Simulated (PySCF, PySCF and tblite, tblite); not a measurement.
# C8H16: a path driven as ring inversion, and NMR exchange, part 4 of 4

PySCF and tblite. Atoms count from 0.

### 26 Single-point energy, minimum 2: PBE0/pcSseg-1

Job settings and geometry (Å):

```
{"job": {"kind": "sp", "xc": "PBE0", "basis": "pcSseg-1", "scf": {"max_cycle": 2}, "pop": false}, "charge": 0, "multiplicity": 1}
C     -2.294654     0.118140    -0.165668
C     -0.802756     0.169240     0.181404
C     -0.663463     0.700769     1.611250
C     -0.068635     1.097956    -0.814891
C      1.216029     0.487790    -1.376628
C      2.035321    -0.144521    -0.258945
C      1.274076    -1.318137     0.374188
C     -0.229068    -1.250775     0.089030
H     -2.728014     1.115534    -0.129737
H     -2.830651    -0.512510     0.540919
H     -2.444687    -0.286483    -1.164579
H     -1.138649     0.021322     2.316370
H     -1.144875     1.672979     1.699821
H      0.379420     0.810785     1.892886
H      0.179269     2.034534    -0.311454
H     -0.731254     1.345483    -1.646481
H      1.798235     1.268306    -1.871458
H      0.980655    -0.269086    -2.126793
H      2.243242     0.620987     0.491615
H      2.996550    -0.487147    -0.646420
H      1.445678    -1.328873     1.451588
H      1.654059    -2.263425    -0.019256
H     -0.756293    -1.900609     0.790880
H     -0.424826    -1.636072    -0.913583
```

Log:

```text
final grid: 175616 points
cycle   1  E = -313.9988743384  dE =  7.833e-01  |g| = 4.810e-01  |ddm| = 4.177e+00
cycle   2  E = -313.9778620697  dE =  2.101e-02  |g| = 5.732e-01  |ddm| = 1.014e+00
SCF not converged, last energy = -313.9778620697
```

Wall time 9.9 s (1 thread of Arm Neoverse V1, shared host); peak memory 0.84 GiB.

Diagnosis: The cap of 2 cycles ended the SCF at a gradient of 5.7e-01. Cure: raise the cap. Numbers from the part that failed are no properties of the molecule.

### 27 Single-point energy, saddle of leg 3: PBE0/pcSseg-1

Job settings and geometry (Å):

```
{"job": {"kind": "sp", "xc": "PBE0", "basis": "pcSseg-1", "scf": {"max_cycle": 2}, "pop": false}, "charge": 0, "multiplicity": 1}
C     -2.306609     0.105718    -0.074281
C     -0.792477     0.151083     0.181022
C     -0.594950     0.880446     1.514784
C     -0.137514     0.914866    -0.982603
C      1.377730     0.702092    -1.161997
C      2.005063    -0.176438    -0.086535
C      1.237662    -1.485596     0.051327
C     -0.278628    -1.297361     0.248046
H     -2.713633     1.113426    -0.126362
H     -2.811791    -0.425947     0.729438
H     -2.531690    -0.400508    -1.010714
H     -1.110574     0.346077     2.310784
H     -1.013795     1.883493     1.455731
H      0.448792     0.969267     1.792570
H     -0.346435     1.978108    -0.848583
H     -0.637866     0.609287    -1.903832
H      1.889024     1.666518    -1.178030
H      1.557618     0.227438    -2.129364
H      2.037749     0.349849     0.866335
H      3.039436    -0.396188    -0.363426
H      1.652223    -2.056238     0.884540
H      1.408407    -2.071036    -0.855016
H     -0.579970    -1.718242     1.209287
H     -0.797771    -1.870115    -0.523122
```

Log:

```text
final grid: 175616 points
cycle   1  E = -313.9950430261  dE =  7.721e-01  |g| = 4.789e-01  |ddm| = 4.167e+00
cycle   2  E = -313.9753696691  dE =  1.967e-02  |g| = 5.662e-01  |ddm| = 1.006e+00
SCF not converged, last energy = -313.9753696691
```

It took 10 s on 1 thread of Arm Neoverse V1, shared host; peak memory 0.84 GiB.

Diagnosis: The cap of 2 cycles ended the SCF at a gradient of 5.7e-01. Cure: raise the cap. Numbers from the part that failed are no properties of the molecule.

### 28 Single-point energy, minimum 3: PBE0/pcSseg-1

Job settings and geometry (Å):

```
{"job": {"kind": "sp", "xc": "PBE0", "basis": "pcSseg-1", "scf": {"max_cycle": 2}, "pop": false}, "charge": 0, "multiplicity": 1}
C     -2.301024     0.030130    -0.115742
C     -0.804162     0.146389     0.192183
C     -0.637462     1.060600     1.409933
C     -0.097772     0.756578    -1.025348
C      1.417618     0.885713    -0.845593
C      2.023185    -0.339010    -0.144859
C      1.087529    -1.536474    -0.250655
C     -0.223323    -1.257230     0.486050
H     -2.732078     1.012986    -0.296108
H     -2.826810    -0.425132     0.721093
H     -2.466720    -0.581809    -1.000149
H     -1.212901     0.676324     2.250175
H     -0.995909     2.063026     1.183523
H      0.402787     1.130231     1.713320
H     -0.519082     1.742776    -1.231994
H     -0.307287     0.129531    -1.894207
H      1.646263     1.786296    -0.273810
H      1.868912     1.010315    -1.832205
H      2.192336    -0.125375     0.912642
H      2.992643    -0.580887    -0.584611
H      1.561691    -2.420477     0.181574
H      0.892506    -1.752286    -1.302520
H     -0.049497    -1.351896     1.559764
H     -0.950041    -2.023521     0.208859
```

Log:

```text
final grid: 175616 points
cycle   1  E = -313.9988774094  dE =  7.829e-01  |g| = 4.809e-01  |ddm| = 4.177e+00
cycle   2  E = -313.9778652791  dE =  2.101e-02  |g| = 5.732e-01  |ddm| = 1.015e+00
SCF not converged, last energy = -313.9778652791
```

It took 10 s on 1 thread of Arm Neoverse V1, shared host; peak memory 0.84 GiB.

Why it failed: The cap of 2 cycles ended the SCF at a gradient of 5.7e-01. Cure: raise the cap. Numbers from the part that failed are no properties of the molecule.

### 29 Single-point energy, minimum 5: PBE0/pcSseg-1

Job settings and geometry (Å):

```
{"job": {"kind": "sp", "xc": "PBE0", "basis": "pcSseg-1", "scf": {"max_cycle": 2}, "pop": false}, "charge": 0, "multiplicity": 1}
C     -1.745826    -0.313643    -0.615393
C     -0.708501     0.333956     0.306937
C     -1.454409     1.165841     1.355858
C      0.239228     1.249747    -0.503617
C      1.647286     0.674800    -0.662744
C      1.579704    -0.798132    -1.045017
C      0.930803    -1.620911     0.077250
C      0.104529    -0.749403     1.027493
H     -2.378748     0.449488    -1.064522
H     -2.381814    -0.993974    -0.052156
H     -1.269788    -0.873705    -1.414530
H     -2.144239     0.541620     1.920423
H     -2.025123     1.958683     0.876765
H     -0.755697     1.619805     2.055666
H      0.312881     2.225765    -0.019979
H     -0.186911     1.413720    -1.495401
H      2.209053     0.783163     0.266648
H      2.179687     1.236446    -1.433503
H      2.581476    -1.177009    -1.255932
H      0.999279    -0.889312    -1.965497
H      1.702710    -2.126042     0.661705
H      0.298604    -2.397595    -0.355507
H      0.770526    -0.261450     1.741818
H     -0.570909    -1.386896     1.602234
```

Log:

```text
final grid: 175616 points
cycle   1  E = -313.9988912113  dE =  7.837e-01  |g| = 4.810e-01  |ddm| = 4.177e+00
cycle   2  E = -313.9778766846  dE =  2.101e-02  |g| = 5.733e-01  |ddm| = 1.015e+00
SCF not converged, last energy = -313.9778766846
```

Wall time 11 s (1 thread of Arm Neoverse V1, shared host); peak memory 0.83 GiB.

Why it failed: The cap of 2 cycles ended the SCF at a gradient of 5.7e-01. Cure: raise the cap. Numbers from the part that failed are no properties of the molecule.

### 30 Second level: PBE0/pcSseg-1 + D3(BJ)

Job settings and geometry (Å):

```
{"job": {"smiles": "CC1(C)CCCCC1", "charge": 0, "mult": 1, "motion": "ring", "what": "6-membered ring", "atoms": [1, 3, 4, 5, 6, 7], "ring": [1, 3, 4, 5, 6, 7], "study": "path", "level": {"kind": "nmr", "xc": "PBE0", "basis": "pcSseg-1", "bad": "too few SCF cycles", "scf": {"max_cycle": 2}}, "fields": [500, 600, 800], "first": 0, "seed": 355, "kind": "pathvar"}, "charge": 0, "multiplicity": 1}
C     -2.309645    -0.058024    -0.121236
C     -0.819283     0.106757     0.196526
C     -0.697276     0.820539     1.544790
C     -0.162191     0.928899    -0.922508
C      1.359436     0.980778    -0.815135
C      1.944089    -0.427246    -0.798888
C      1.353941    -1.229431     0.355613
C     -0.167624    -1.283308     0.249226
H     -2.797539     0.912928    -0.175256
H     -2.801388    -0.646145     0.650814
H     -2.449195    -0.562930    -1.074942
H     -1.182590     0.236511     2.324219
H     -1.179475     1.794945     1.498759
H      0.339496     0.969444     1.829824
H     -0.566166     1.943978    -0.911181
H     -0.426209     0.479479    -1.883395
H      1.653477     1.508135     0.093930
H      1.761477     1.540412    -1.663131
H      3.031385    -0.380250    -0.705289
H      1.710446    -0.926338    -1.742638
H      1.647962    -0.775097     1.303296
H      1.752244    -2.246765     0.342760
H     -0.575350    -1.842867     1.094379
H     -0.431756    -1.824638    -0.662982
```

Log:

```text
stationary points (kcal/mol above the start)
  n  kind          group   xTB      DFT    lowest mode
  0  minimum      Cs       0.00     0.00     146.8
  1  saddle       C1       9.82     9.32    -167.7
  2  intermediate C2       3.80     4.34      94.9
  3  intermediate C1       5.11     5.68      85.2
  4  saddle       Cs       8.75     7.36    -136.4
  5  intermediate C1       5.11     5.67      88.0
  6  intermediate C1       5.11     5.67      85.7
  7  saddle       C1      10.56     8.37    -208.1
  8  minimum      Cs       0.00     0.00     146.5

GFN2-xTB energies: T/K, barrier G, reaction G (kcal/mol), k forward, k back (1/s)
 150.00    10.53    -0.00    0.00254    0.00254
 200.00    10.54    -0.00       20.8       20.8
 250.00    10.57    -0.00   4.46e+03   4.45e+03
 298.15    10.62    -0.00   1.39e+05   1.39e+05
 350.00    10.69    -0.00   1.91e+06   1.91e+06
 400.00    10.78    -0.00   1.24e+07   1.24e+07
 500.00    11.01    -0.00   1.64e+08   1.64e+08

PBE0/pcSseg-1 + D3(BJ) energies: T/K, barrier G, reaction G (kcal/mol), k forward, k back (1/s)
 150.00     9.36    -0.00       0.14       0.14
 200.00     9.42    -0.00        398        398
 250.00     9.51    -0.00   4.56e+04   4.55e+04
 298.15     9.62    -0.00   9.53e+05   9.52e+05
 350.00     9.77    -0.00   9.71e+06   9.69e+06
 400.00     9.93    -0.00   5.08e+07   5.07e+07
 500.00    10.31    -0.00   5.03e+08   5.02e+08
```

Wall time 6.4 min (1 thread of Arm Neoverse V1, shared host); peak memory 1 GiB. This counts the runs that the step sums up.

This level is unsound on purpose: too few SCF cycles. Its values are not to be used.


### 31 Results

The summary covers parts 1 to 4.

```
                               quantity                               value
       barrier (PBE0/pcSseg-1 + D3(BJ))  ΔE‡ 12.2, ΔG‡(298 K) 12.5 kcal/mol
                     barrier (GFN2-xTB)                   ΔE‡ 10.6 kcal/mol
                          rate at 298 K                         7.9e+03 s⁻¹
                        end of the path   the start, renumbered or mirrored
                  coalescence of 13C C0                    291 K at 800 MHz
stages that failed or stayed incomplete                                   9
```

What this shows: The barrier is 12.2 kcal/mol at the DFT level (xTB: 10.6); with thermal terms and the count of paths the DFT value gives a rate of 7.9e+03 s⁻¹ at 298 K. An error of 1.4 kcal/mol changes that rate tenfold. The 13C lines of C0 and its partners, 2186 Hz apart at 800 MHz, merge at 291 K, so by this path alone the exchange at 298 K is intermediate, with broad lines, for them; other paths were not followed. Low legs of the path were not refined.
